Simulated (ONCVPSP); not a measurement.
**Promethium: generating and testing an ONCV potential**

Aim: build the potential from the settings below, then test how well it stands in for the atom: other configurations, scattering, ghost states and the plane-wave cutoff that it needs.

Program: ONCVPSP 4.0.1.1 (patched build). Reference atom: PBE, scalar-relativistic, spherical and spin-unpolarised. All values are calculated.

### Step 1. Starting point

The settings as typed:

- element: promethium (Pm, Z = 61)
- type: optimised norm-conserving Vanderbilt (ONCV)
- frozen core: [Kr]
- valence charge: 25
- reference configuration: 4d10 4f5 5s2 5p6 6s0.5 (charge +1.5)
- partial waves: 5s+6s: rc 2.45 bohr, ncon 5, nbas 8, qcut 6.1 1/bohr, 3 projectors, debl 2.6 Ha; 5p: rc 2.00 bohr, ncon 5, nbas 9, qcut 5.5 1/bohr, 2 projectors, debl 3.1 Ha; 4d: rc 1.05 bohr, ncon 4, nbas 8, qcut 13 1/bohr, 1 projector; 4f: rc 1.45 bohr, ncon 4, nbas 8, qcut 11.5 1/bohr, 2 projectors, debl 1.7 Ha
- local potential: polynomial inside 0.65 bohr (lpopt 3, dvloc0 0 Ha)
- core correction: not asked for

The nodes and maxima of the atom's own shells, from an earlier all-electron run, set the scale for the radii.

All-electron outer shells of the reference configuration (PBE, scalar-relativistic, ld1.x):

| shell | level (eV) | outermost node (bohr) | outermost maximum (bohr) |
| --- | --- | --- | --- |
| 4d | -132.15 | 0.29 | 0.60 |
| 5s | -51.38 | 0.70 | 1.29 |
| 5p | -32.14 | 0.75 | 1.46 |
| 4f | -11.55 | – | 0.64 |
| 6s | -10.92 | 1.72 | 3.37 |
| 5d | -10.34 | 0.86 | 2.09 |
| 6p | -7.53 | 2.04 | 4.22 |

### Step 2. Generating the potential

Pm.dat reads:

```
# ATOM AND REFERENCE CONFIGURATION
# atsym  z   nc   nv     iexc    psfile
  Pm 61.00    8    5        4      upf
#
#   n    l    f
    1    0    2.00
    2    0    2.00
    2    1    6.00
    3    0    2.00
    3    1    6.00
    3    2   10.00
    4    0    2.00
    4    1    6.00
    4    2   10.00
    4    3    5.00
    5    0    2.00
    5    1    6.00
    6    0    0.50
#
# PSEUDOPOTENTIAL AND OPTIMIZATION
# lmax
    3
#
#   l,   rc,      ep,       ncon, nbas, qcut
    0    2.45    0.00    5    8    6.10
    1    2.00    0.00    5    9    5.50
    2    1.05    0.00    4    8   13.00
    3    1.45    0.00    4    8   11.50
#
# LOCAL POTENTIAL
# lloc, lpopt,  rc(5),   dvloc0
    4    3    0.65    0.00
#
# VANDERBILT-KLEINMAN-BYLANDER PROJECTORs
# l, nproj, debl
    0    3    2.60
    1    2    3.10
    2    1    2.80
    3    2    1.70
#
# MODEL CORE CHARGE
# icmod, fcfact, rcfact
    0    0.00    0.00
#
# LOG DERIVATIVE ANALYSIS
# epsh1, epsh2, depsh
   -6.00    5.00    0.04
#
# OUTPUT GRID
# rlmax, drl
    6.00    0.01
#
# TEST CONFIGURATIONS
# ncnf
    4
# nvcnf
#   n    l    f
    5
    4    2   10.00
    4    3    5.00
    5    0    2.00
    5    1    6.00
    6    0    2.00
#
    5
    4    2   10.00
    4    3    5.00
    5    0    2.00
    5    1    6.00
    6    0    1.00
#
    5
    4    2   10.00
    4    3    5.00
    5    0    2.00
    5    1    6.00
    6    0    0.00
#
    5
    4    2   10.00
    4    3    5.00
    5    0    1.00
    5    1    6.00
    6    0    2.00
#
```

On the command line:

```console
$ oncvpsp.x < Pm.dat > Pm.out
```

The output, Pm.out (without the consistency checks and plot data):

```text
ONCVPSP  (Optimized Norm-Conservinng Vanderbilt PSeudopotential)
scalar-relativistic version 4.0.1.1, modified

#   n    l    f        energy (Ha)
    1    0    2.00    -1.6549683E+03
    2    0    2.00    -2.6936490E+02
    2    1    6.00    -2.4057389E+02
    3    0    2.00    -5.9007740E+01
    3    1    6.00    -4.9968835E+01
    3    2   10.00    -3.7586252E+01
    4    0    2.00    -1.2008521E+01
    4    1    6.00    -9.0432603E+00
    4    2   10.00    -4.8565385E+00
    4    3    5.00    -4.2462378E-01
    5    0    2.00    -1.8880915E+00
    5    1    6.00    -1.1810728E+00
    6    0    0.50    -4.0135543E-01

Reference configufation results
  iterations    32
  all-electron total energy (Ha)   -1.00201736D+04

Begin loop to  construct optimized pseudo wave functions
and semi-local pseudopoentials for all angular momenta

   Wellstate for l =  0  n =  8
     eigenvalue =   2.1986
     asymptotic potential =   2.6986
     half-point radius =  4.1317

Calculating optimized projector #   1

 for l=   0

    Fraction of norm inside rc  0.967014
    Optimizing pswf for qcut=   6.11 a_B^-1,  ecut=  18.64 Ha
    Residual kinetic energy error=  6.43D-07 Ha

    Energy error per electron        Cutoff
         Ha          eV             Ha
         0.01000     0.27211        9.37
         0.00100     0.02721       12.48
         0.00010     0.00272       14.78
         0.00001     0.00027       16.54

Calculating optimized projector #   2

 for l=   0

    Fraction of norm inside rc  0.109101
    Optimizing pswf for qcut=   6.11 a_B^-1,  ecut=  18.64 Ha
    Residual kinetic energy error=  4.48D-07 Ha

    Energy error per electron        Cutoff
         Ha          eV             Ha
         0.01000     0.27211        7.51
         0.00100     0.02721       11.24
         0.00010     0.00272       14.02
         0.00001     0.00027       16.19

Calculating optimized projector #   3

 for l=   0

    Fraction of norm inside rc  0.124372
    Optimizing pswf for qcut=   6.11 a_B^-1,  ecut=  18.64 Ha
    Residual kinetic energy error=  3.13D-05 Ha

    Energy error per electron        Cutoff
         Ha          eV             Ha
         0.01000     0.27211       11.08
         0.00100     0.02721       14.73
         0.00010     0.00272       17.28
         0.00001     0.00027       37.02

   Wellstate for l =  1  n =  7
     eigenvalue =   1.9189
     asymptotic potential =   2.4189
     half-point radius =  3.2993

Calculating optimized projector #   1

 for l=   1

    Fraction of norm inside rc  0.740579
    Optimizing pswf for qcut=   5.50 a_B^-1,  ecut=  15.11 Ha
    Residual kinetic energy error=  3.50D-04 Ha

    Energy error per electron        Cutoff
         Ha          eV             Ha
         0.01000     0.27211        8.72
         0.00100     0.02721       13.33
         0.00010     0.00272       36.34
         0.00001     0.00027       63.71

Calculating optimized projector #   2

 for l=   1

    Fraction of norm inside rc  0.097056
    Optimizing pswf for qcut=   5.50 a_B^-1,  ecut=  15.11 Ha
    Residual kinetic energy error=  9.37D-04 Ha

    Energy error per electron        Cutoff
         Ha          eV             Ha
         0.01000     0.27211       10.08
         0.00100     0.02721       14.97
         0.00010     0.00272       40.51
         0.00001     0.00027       73.71

Calculating optimized projector #   1

 for l=   2

    Fraction of norm inside rc  0.907229
    Optimizing pswf for qcut=  13.00 a_B^-1,  ecut=  84.54 Ha
    Residual kinetic energy error=  8.97D-05 Ha

    Energy error per electron        Cutoff
         Ha          eV             Ha
         0.01000     0.27211       63.81
         0.00100     0.02721       74.27
         0.00010     0.00272       84.08
         0.00001     0.00027      206.04

   Wellstate for l =  3  n =  6
     eigenvalue =   1.2754
     asymptotic potential =   1.7754
     half-point radius =  4.1189

Calculating optimized projector #   1

 for l=   3

    Fraction of norm inside rc  0.806460
    Optimizing pswf for qcut=  11.49 a_B^-1,  ecut=  66.04 Ha
    Residual kinetic energy error=  3.19D-05 Ha

    Energy error per electron        Cutoff
         Ha          eV             Ha
         0.01000     0.27211       50.94
         0.00100     0.02721       57.46
         0.00010     0.00272       63.17
         0.00001     0.00027      117.57

Calculating optimized projector #   2

 for l=   3

    Fraction of norm inside rc  0.055692
    Optimizing pswf for qcut=  11.49 a_B^-1,  ecut=  66.04 Ha
    Residual kinetic energy error=  4.47D-05 Ha

    Energy error per electron        Cutoff
         Ha          eV             Ha
         0.01000     0.27211       47.63
         0.00100     0.02721       56.61
         0.00010     0.00272       63.63
         0.00001     0.00027      105.23

Construct Vanderbilt / Kleinmman-Bylander projectors

B matrix Hermiticity error, ll=   0
   1   2    1.2502E-04
   1   3    3.5848E-04
   2   3   -1.0938E-04

  Orthonormal projector coefficients  2.0965E+01  7.8537E+00  4.8821E-01

B matrix Hermiticity error, ll=   1
   1   2   -2.8969E-04

  Orthonormal projector coefficients  1.6949E+01  1.4096E+00

B matrix Hermiticity error, ll=   3
   1   2   -2.3167E-04

  Orthonormal projector coefficients -8.2163E+00 -6.5637E+00

Pseudoatom total energy -280.966205

Diagnostic tests using Vanderbilt-Kleinman-Bylander pseudopotentials
  1 or more projectors used as specified by nproj input data

   l    rcore       rmatch      e in        delta e   norm test  slope test

   0   2.4557465   2.5303082  -1.8880915   0.0000011   1.0001243   1.0001167
   0   2.4557465   2.5303082  -0.4013554   0.0000012   1.0000231   1.0000191
   0   2.4557465   2.5303082   2.1986446   0.0000047   1.0002686   1.0002686

   1   2.0037899   2.0646293  -1.1810728  -0.0000033   1.0000829   1.0000947
   1   2.0037899   2.0646293   1.9189272   0.0000543   1.0002464   1.0002464

   2   1.0501958   1.0820820  -4.8565385  -0.0000364   0.9999777   1.0000183

   3   1.4506453   1.4946900  -0.4246238   0.0000031   1.0002081   1.0001883
   3   1.4506453   1.4946900   1.2753762   0.0000452   1.0003891   1.0003891

 Testing for bound ghosts
   n   l    E NL Schr. Eq   E Basis Diag.   E Cutoff

       0                      -21.146714     58.25  WARNING - GHOST(-)
   1   0       -1.888090       -1.888066     58.25
   2   0       -0.401354       -0.392860     58.25

       1                       -6.808277     98.48  WARNING - GHOST(-)
   2   1       -1.181076       -1.181026     98.48

   3   2       -4.856575       -4.856562    235.62

   4   3       -0.424621       -0.422087    184.77

 Testing for highly-localized positive-energy ghosts
       l    <radius>/rc     E Basis Diag.   E Cutoff

       0        0.868724       11.397785     58.25  WARNING - GHOST(+)

Test configuration 0

   n   l     f        eae           eps        diff
   1   0  2.0000-1654.96829191
   2   0  2.0000 -269.36490130
   2   1  6.0000 -240.57389186
   3   0  2.0000  -59.00774016
   3   1  6.0000  -49.96883547
   3   2 10.0000  -37.58625243
   4   0  2.0000  -12.00852120
   4   1  6.0000   -9.04326031
   4   2 10.0000   -4.85653846   -4.85657485   -3.64D-05
   4   3  5.0000   -0.42462378   -0.42462067    3.12D-06
   5   0  2.0000   -1.88809147   -1.88809041    1.05D-06
   5   1  6.0000   -1.18107279   -1.18107612   -3.34D-06
   6   0  0.5000   -0.40135543   -0.40135423    1.20D-06

    Total energies and differences
      AE_ref= -1.00201736D+04  AE_tst= -1.00201736D+04  dif=  0.00D+00
      PS_ref= -2.80966205D+02  PS_tst= -2.80966205D+02  dif=  4.55D-13
      PSP excitation error= -4.55D-13

Test configuration 1

   n   l     f        eae           eps        diff
   1   0  2.0000-1654.62048062
   2   0  2.0000 -269.01893311
   2   1  6.0000 -240.22769498
   3   0  2.0000  -58.66406066
   3   1  6.0000  -49.62510933
   3   2 10.0000  -37.24231527
   4   0  2.0000  -11.66406730
   4   1  6.0000   -8.69849714
   4   2 10.0000   -4.51128569   -4.51071435    5.71D-04
   4   3  5.0000   -0.07911754   -0.07849934    6.18D-04
   5   0  2.0000   -1.53879494   -1.53914211   -3.47D-04
   5   1  6.0000   -0.83317548   -0.83340217   -2.27D-04
   6   0  2.0000   -0.13017728   -0.13021583   -3.85D-05

    Total energies and differences
      AE_ref= -1.00201736D+04  AE_tst= -1.00205662D+04  dif= -3.93D-01
      PS_ref= -2.80966205D+02  PS_tst= -2.81358592D+02  dif= -3.92D-01
      PSP excitation error= -2.80D-04

Test configuration 2

   n   l     f        eae           eps        diff
   1   0  2.0000-1654.84206481
   2   0  2.0000 -269.23945491
   2   1  6.0000 -240.44835770
   3   0  2.0000  -58.88320793
   3   1  6.0000  -49.84428540
   3   2 10.0000  -37.46161838
   4   0  2.0000  -11.88371309
   4   1  6.0000   -8.91833773
   4   2 10.0000   -4.73143928   -4.73116294    2.76D-04
   4   3  5.0000   -0.29959367   -0.29931285    2.81D-04
   5   0  2.0000   -1.76174429   -1.76185156   -1.07D-04
   5   1  6.0000   -1.05558697   -1.05566466   -7.77D-05
   6   0  1.0000   -0.30540533   -0.30541972   -1.44D-05

    Total energies and differences
      AE_ref= -1.00201736D+04  AE_tst= -1.00203499D+04  dif= -1.76D-01
      PS_ref= -2.80966205D+02  PS_tst= -2.81142636D+02  dif= -1.76D-01
      PSP excitation error=  3.72D-05

Test configuration 3

   n   l     f        eae           eps        diff
   1   0  2.0000-1655.10355093
   2   0  2.0000 -269.49922822
   2   1  6.0000 -240.70831965
   3   0  2.0000  -59.14099417
   3   1  6.0000  -50.10211002
   3   2 10.0000  -37.71962602
   4   0  2.0000  -12.14207123
   4   1  6.0000   -9.17693705
   4   2 10.0000   -4.99040636   -4.99087371   -4.67D-04
   4   3  5.0000   -0.55824822   -0.55859988   -3.52D-04
   5   0  2.0000   -2.02301919   -2.02291394    1.05D-04
   5   1  6.0000   -1.31466065   -1.31458588    7.48D-05

    Total energies and differences
      AE_ref= -1.00201736D+04  AE_tst= -1.00199479D+04  dif=  2.26D-01
      PS_ref= -2.80966205D+02  PS_tst= -2.80740477D+02  dif=  2.26D-01
      PSP excitation error= -5.93D-05

Test configuration 4

   n   l     f        eae           eps        diff
   1   0  2.0000-1655.07516010
   2   0  2.0000 -269.46080356
   2   1  6.0000 -240.67089847
   3   0  2.0000  -59.09238307
   3   1  6.0000  -50.05369641
   3   2 10.0000  -37.67209530
   4   0  2.0000  -12.09559242
   4   1  6.0000   -9.13134368
   4   2 10.0000   -4.94528746   -4.94972843   -4.44D-03
   4   3  5.0000   -0.49970898   -0.50417823   -4.47D-03
   5   0  1.0000   -1.94565141   -1.94669226   -1.04D-03
   5   1  6.0000   -1.21911386   -1.21923033   -1.16D-04
   6   0  2.0000   -0.36068233   -0.36067846    3.87D-06

    Total energies and differences
      AE_ref= -1.00201736D+04  AE_tst= -1.00188305D+04  dif=  1.34D+00
      PS_ref= -2.80966205D+02  PS_tst= -2.79621787D+02  dif=  1.34D+00
      PSP excitation error= -1.32D-03
```

Run time: 7.6 s. Hardware: 1 thread of Neoverse-N1, shared host.

Partial waves on a coarse radial grid (AE all-electron, PS pseudo):

| r (bohr) | 5p AE | 5p PS |
| --- | --- | --- |
| 0.123 | 0.1286 | 0.0103 |
| 0.245 | 0.1947 | 0.0407 |
| 0.368 | -0.2630 | 0.0918 |
| 0.490 | -0.4538 | 0.1643 |
| 0.613 | -0.3243 | 0.2591 |
| 0.735 | -0.0436 | 0.3703 |
| 0.858 | 0.2582 | 0.4904 |
| 0.980 | 0.5105 | 0.6070 |
| 1.103 | 0.6963 | 0.7133 |
| 1.225 | 0.8140 | 0.7993 |
| 1.348 | 0.8755 | 0.8582 |
| 1.470 | 0.8922 | 0.8826 |
| 1.593 | 0.8763 | 0.8732 |
| 1.715 | 0.8381 | 0.8376 |
| 1.838 | 0.7852 | 0.7852 |
| 1.960 | 0.7248 | 0.7247 |
| 2.083 | 0.6604 | 0.6603 |
| 2.205 | 0.5963 | 0.5962 |
| 2.328 | 0.5336 | 0.5336 |
| 2.450 | 0.4749 | 0.4749 |
| 2.573 | 0.4199 | 0.4199 |
| 2.695 | 0.3700 | 0.3700 |
| 2.818 | 0.3244 | 0.3244 |
| 2.940 | 0.2838 | 0.2838 |
| 3.063 | 0.2472 | 0.2472 |
| 3.185 | 0.2151 | 0.2151 |

### Step 3. Transferability, from the output's test configurations


Excitation and ionisation energies from 4d10 4f5 5s2 5p6 6s0.5, with the error of the potential.

| valence configuration | charge | ΔE all-electron (eV) | error AE − PS (meV) |
| --- | --- | --- | --- |
| 4d10 4f5 5s2 5p6 6s1 | +1 | -4.800 | +1.0 |
| 4d10 4f5 5s2 5p6 6s0 | +2 | 6.141 | -1.6 |
| 4d10 4f5 5s1 5p6 6s2 | +1 | 36.548 | -36 |

### Step 4. Logarithmic derivatives

Taken from the files of the generation run. The phase is arctan(r·R′/R) of the radial function R, unwrapped, with energies in Ha. A pole is an energy at which the radial function vanishes at the test radius. The pseudo phase is shifted by a multiple of π to meet the all-electron one at the reference energy. Levels narrower than the energy grid can be missing from the poles. The last column is the largest difference on the grid between −0.5 and +0.5 Ha.

| channel | radius (bohr) | reference (Ha) | poles AE | poles PS | window around the reference with phases within 0.05 rad (Ha) | largest difference near zero (rad) |
| --- | --- | --- | --- | --- | --- | --- |
| s | 2.49 | -0.40 | -1.74, 2.42 | -1.74, 2.42 | the whole range | 0.000 |
| p | 2.03 | -1.18 | -0.25 | -0.25 | the whole range | 0.000 |
| d | 1.06 | -4.86 | -3.45 | -3.45 | below 4.0 | 0.004 |
| f | 1.47 | -0.42 | 0.15 | 0.15 | the whole range | 0.000 |

Phases (rad) along the scan:

| E (Ha) | d AE | d PS | p AE | p PS |
| --- | --- | --- | --- | --- |
| -5.96 | -0.534 | -0.534 | 1.375 | 1.375 |
| -5.40 | -1.034 | -1.034 | 1.359 | 1.359 |
| -4.84 | -1.295 | -1.295 | 1.337 | 1.337 |
| -4.28 | -1.441 | -1.441 | 1.307 | 1.307 |
| -3.72 | -1.536 | -1.535 | 1.264 | 1.264 |
| -3.16 | -1.604 | -1.603 | 1.191 | 1.191 |
| -2.60 | -1.658 | -1.657 | 1.042 | 1.042 |
| -2.04 | -1.705 | -1.704 | 0.573 | 0.573 |
| -1.48 | -1.748 | -1.747 | -0.802 | -0.802 |
| -0.92 | -1.791 | -1.789 | -1.365 | -1.365 |
| -0.36 | -1.836 | -1.833 | -1.546 | -1.546 |
| 0.20 | -1.885 | -1.882 | -1.653 | -1.653 |
| 0.76 | -1.942 | -1.938 | -1.751 | -1.751 |
| 1.32 | -2.012 | -2.005 | -1.888 | -1.888 |
| 1.88 | -2.100 | -2.090 | -2.187 | -2.187 |
| 2.44 | -2.218 | -2.203 | -3.169 | -3.170 |
| 3.00 | -2.381 | -2.358 | -4.126 | -4.128 |
| 3.56 | -2.613 | -2.577 | -4.409 | -4.412 |
| 4.12 | -2.928 | -2.877 | -4.527 | -4.530 |
| 4.68 | -3.297 | -3.238 | -4.593 | -4.597 |

### Step 5. Convergence and ghost test

From the same output: the cutoffs (Ha) at which the residual kinetic energy of the hardest occupied pseudo-wave falls to 1 and 0.1 mHa per electron are 74 Ha and 84 Ha.

The program's own ghost test: GHOST(-) flagged for s at -575.4 eV, p at -185.3 eV; GHOST(+) flagged for s at 310.1 eV.

Cutoff (Ha) at which the first wave of each channel reaches a given error (Ha per electron):

| error | s | p | d | f |
| --- | --- | --- | --- | --- |
| 1.0e-02 | 9.4 | 8.7 | 63.8 | 50.9 |
| 3.2e-03 | 11.0 | 11.3 | 69.6 | 54.5 |
| 1.0e-03 | 12.5 | 13.3 | 74.3 | 57.5 |
| 3.2e-04 | 13.6 | 15.8 | 79.3 | 60.4 |
| 1.0e-04 | 14.8 | 36.3 | 84.1 | 63.2 |
| 3.2e-05 | 15.7 | 57.9 | 138.4 | 66.4 |
| 1.0e-05 | 16.5 | 63.7 | 206.0 | 117.6 |

### Step 6. What came out

| quantity | value |
| --- | --- |
| cutoffs for 1 and 0.1 mHa per electron, occupied waves | 74 Ha and 84 Ha |
| bound ghosts | s at -575.43 eV, p at -185.26 eV |
| GHOST(+) flags | s at 310 eV |
| largest test error (AE − PS) | -36 meV, for 4d10 4f5 5s1 5p6 6s2 |
| largest phase difference near zero energy, channels read | 0.004 rad |

**Reading.** A bound ghost (s, p) makes it unfit for use: electrons can fall into a state that the atom doesn't have. By total energies transferability is fair: the largest error is 36 meV on 36.5 eV, for 4d10 4f5 5s1 5p6 6s2. The potential is very hard: the looser tolerance needs 74 Ha. At the looser tolerance the 4d wave is the slowest; 4f needs 57 Ha. Near zero energy the phases of the channels with partial waves agree within 0.004 rad. The program also flags highly localised states, GHOST(+) (s). These are tests on the free atom; a crystal test is still owed.
